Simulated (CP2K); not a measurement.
**C3H4BClS (SMILES ClC1=CCSB1) at GFN1-xTB**

Aim: the energy difference between two shapes of C3H4BClS at GFN1-xTB, from 2 runs. 

Program for the calculation: CP2K 2026.2.

1 further run of the same task is left out (it didn't finish).

### Step 1. The system as given

C3H4BClS has 10 atoms, charge 0, and is taken as a singlet. As SMILES, `ClC1=CCSB1`. The shape comes from a force field and isn't a relaxed structure.

Bond lengths: Cl1–C2 1.792 Å, C2–C3 1.325 Å, C3–C4 1.452 Å, C4–S5 1.834 Å, C2–B6 1.554 Å, S5–B6 1.857 Å, C3–H7 1.103 Å, C4–H8 1.137 Å, C4–H9 1.122 Å, B6–H10 1.167 Å. Some angles: Cl1–C2–C3 122.3°, Cl1–C2–B6 124.5°, C3–C2–B6 113.1°, C2–C3–C4 116.8°, C3–C4–S5 110.9°, C4–S5–B6 89.5°, C2–B6–S5 108.4°, C2–C3–H7 119.8°, C4–C3–H7 122.1°, C3–C4–H8 106.9°.

### Step 2. A single-point energy at GFN1-xTB

Contents of molecule.xyz:

```xyz
10

Cl     1.810000    -0.535700    -2.155000
C      0.596400    -0.050900    -0.928500
C      0.093300    -0.908800    -0.053000
C     -0.695000    -0.352100     1.031300
S     -1.098700     1.407700     0.709100
B      0.090000     1.403100    -0.717800
H      0.446800    -1.953100    -0.045100
H     -1.689700    -0.903700     1.032800
H     -0.270200    -0.460400     2.063800
H      0.800200     2.302800    -0.934500
```

Contents of run.inp:

```
&GLOBAL
  PROJECT run
  RUN_TYPE ENERGY
  PRINT_LEVEL MEDIUM
&END GLOBAL
&FORCE_EVAL
  METHOD QS
  &DFT
    CHARGE 0
    MULTIPLICITY 1
    &QS
      METHOD XTB
      EPS_DEFAULT 1.0E-10
      &XTB
        GFN_TYPE TBLITE
        &TBLITE
          METHOD GFN1
        &END TBLITE
        CHECK_ATOMIC_CHARGES F
      &END XTB
    &END QS
    &POISSON
      PERIODIC NONE
      POISSON_SOLVER ANALYTIC
    &END POISSON
    &SCF
      SCF_GUESS ATOMIC
      EPS_SCF 1.0E-06
      MAX_SCF 150
      ADDED_MOS 8
      &DIAGONALIZATION
        ALGORITHM STANDARD
      &END DIAGONALIZATION
      &MIXING
        METHOD DIRECT_P_MIXING
        ALPHA 0.4
      &END MIXING
      &SMEAR ON
        METHOD FERMI_DIRAC
        ELECTRONIC_TEMPERATURE [K] 300
      &END SMEAR
    &END SCF
    &PRINT
      &MOMENTS
        PERIODIC F
        REFERENCE COM
        MAX_MOMENT 1
      &END MOMENTS
      &MO ON
        ENERGIES T
        OCCUPATION_NUMBERS T
        NDIGITS 6
        &EACH
          QS_SCF 0
        &END EACH
        ADD_LAST NUMERIC
      &END MO
      &HIRSHFELD OFF
      &END HIRSHFELD
    &END PRINT
  &END DFT
  &SUBSYS
    &CELL
      ABC [angstrom] 15.5 16.3 16.2
      PERIODIC NONE
    &END CELL
    &TOPOLOGY
      COORD_FILE_NAME molecule.xyz
      COORD_FILE_FORMAT XYZ
      &CENTER_COORDINATES
      &END CENTER_COORDINATES
    &END TOPOLOGY
  &END SUBSYS
&END FORCE_EVAL
```

On the command line:

```
$ OMP_NUM_THREADS=1 cp2k.psmp run.inp > run.out
```

Output, cut to the lines that bear on the results:

```text
CP2K| version string:                                       CP2K version 2026.2
[...]
 GLOBAL| Method name                                                        CP2K
[...]
 GLOBAL| Run type                                                         ENERGY
[...]
                             - Atoms:                                         10
[...]
                             - Spherical basis functions:                     42
[...]
 Number of electrons:                                                         32
[...]
  *** SCF run converged in    14 steps ***
[...]
  Fermi energy:                                                -0.33625877640561
[...]
 TB_DIPOLE| Moment [Debye]         -1.08992032      -0.51265957       1.44365386
 TB_DIPOLE| Derivative [a.u.]       0.00000000       0.00000000       0.00000000
[...]
 ENERGY| Total FORCE_EVAL ( QS ) energy [hartree]            -17.832507825322580
[...]
```

Run time: 1.4 s. Hardware: 1 thread of Intel Xeon Platinum 8259CL at 2.50GHz (Skylake/Cascade Lake), shared host; peak memory 0.19 GiB.

### Step 3. The distorted shape at the same level

Contents of molecule.xyz:

```xyz
10

Cl     1.830002    -0.519995    -2.156758
C      0.551280    -0.086539    -0.845713
C      0.095448    -0.930863    -0.066314
C     -0.693284    -0.396663     1.053222
S     -1.039119     1.358213     0.698662
B      0.018402     1.425136    -0.682049
H      0.364510    -1.939878    -0.112748
H     -1.683171    -0.868109     1.000676
H     -0.343693    -0.506623     2.049278
H      0.768596     2.261876    -0.989936
```

Contents of calc.inp:

```
&GLOBAL
 PROJECT_NAME calc
 RUN_TYPE ENERGY
 PRINT_LEVEL MEDIUM
&END GLOBAL

&FORCE_EVAL
 METHOD Quickstep
 &DFT
  CHARGE 0
  MULTIPLICITY 1
  &QS
   METHOD XTB
   EPS_DEFAULT 1.0E-10
   &XTB
    GFN_TYPE TBLITE
    &TBLITE
     METHOD GFN1
    &END TBLITE
    CHECK_ATOMIC_CHARGES F
   &END XTB
  &END QS
  &POISSON
   PERIODIC NONE
   POISSON_SOLVER ANALYTIC
  &END POISSON
  &SCF
   SCF_GUESS ATOMIC
   EPS_SCF 1.0E-06
   MAX_SCF 150
   ADDED_MOS 8
   &DIAGONALIZATION
    ALGORITHM STANDARD
   &END DIAGONALIZATION
   &MIXING
    METHOD DIRECT_P_MIXING
    ALPHA 0.4
   &END MIXING
   &SMEAR ON
    METHOD FERMI_DIRAC
    ELECTRONIC_TEMPERATURE [K] 300
   &END SMEAR
  &END SCF
  &PRINT
   &MOMENTS
    PERIODIC F
    REFERENCE COM
    MAX_MOMENT 1
   &END MOMENTS
   &MO ON
    ENERGIES T
    OCCUPATION_NUMBERS T
    NDIGITS 6
    &EACH
     QS_SCF 0
    &END EACH
    ADD_LAST NUMERIC
   &END MO
   &HIRSHFELD OFF
   &END HIRSHFELD
  &END PRINT
 &END DFT
 &SUBSYS
  &CELL
   ABC [angstrom] 15.5 16.2 16.2
   PERIODIC NONE
  &END CELL
  &TOPOLOGY
   COORD_FILE_NAME molecule.xyz
   COORD_FILE_FORMAT XYZ
   &CENTER_COORDINATES
   &END CENTER_COORDINATES
  &END TOPOLOGY
 &END SUBSYS
&END FORCE_EVAL
```

On the command line:

```
$ OMP_NUM_THREADS=1 cp2k.psmp -i calc.inp -o calc.out
```

Output, cut to the lines that bear on the results:

```text
CP2K| version string:                                       CP2K version 2026.2
[...]
 GLOBAL| Method name                                                        CP2K
[...]
 GLOBAL| Run type                                                         ENERGY
[...]
                             - Atoms:                                         10
[...]
                             - Spherical basis functions:                     42
[...]
 Number of electrons:                                                         32
[...]
  *** SCF run converged in    12 steps ***
[...]
  Fermi energy:                                                -0.32558488514721
[...]
 TB_DIPOLE| Moment [Debye]         -1.73657071      -0.19702676       2.03510423
 TB_DIPOLE| Derivative [a.u.]       0.00000000       0.00000000       0.00000000
[...]
 ENERGY| Total FORCE_EVAL ( QS ) energy [hartree]            -17.812828578594154
[...]
```

It took 1.5 s on 1 thread of Intel Xeon Platinum 8259CL at 2.50GHz (Skylake/Cascade Lake), shared host; peak memory 0.19 GiB.

### Step 4. Outcome

At GFN1-xTB:

| quantity | value |
| --- | --- |
| first shape: total energy | -17.83251 Eh |
| first shape: dipole moment (from atomic charges alone) | 1.88 D |
| first shape: HOMO energy | -11.60 eV |
| first shape: LUMO energy | -8.27 eV |
| first shape: HOMO–LUMO gap | 3.33 eV |
| distorted shape: total energy | -17.81283 Eh |
| distorted shape: dipole moment (from atomic charges alone) | 2.68 D |
| distorted shape: HOMO energy | -11.89 eV |
| distorted shape: LUMO energy | -7.98 eV |
| distorted shape: HOMO–LUMO gap | 3.91 eV |
| energy change with the atoms displaced | 0.535 eV |

What this shows: With the atoms displaced the energy rises by 0.54 eV (12.3 kcal/mol). The first shape isn't relaxed at this level, so the change isn't measured from a minimum. The dipole (first shape) comes from point charges on the atoms alone, without atomic dipoles, so it is partial. The dipole (distorted shape) comes from point charges on the atoms alone, without atomic dipoles, so it is partial.
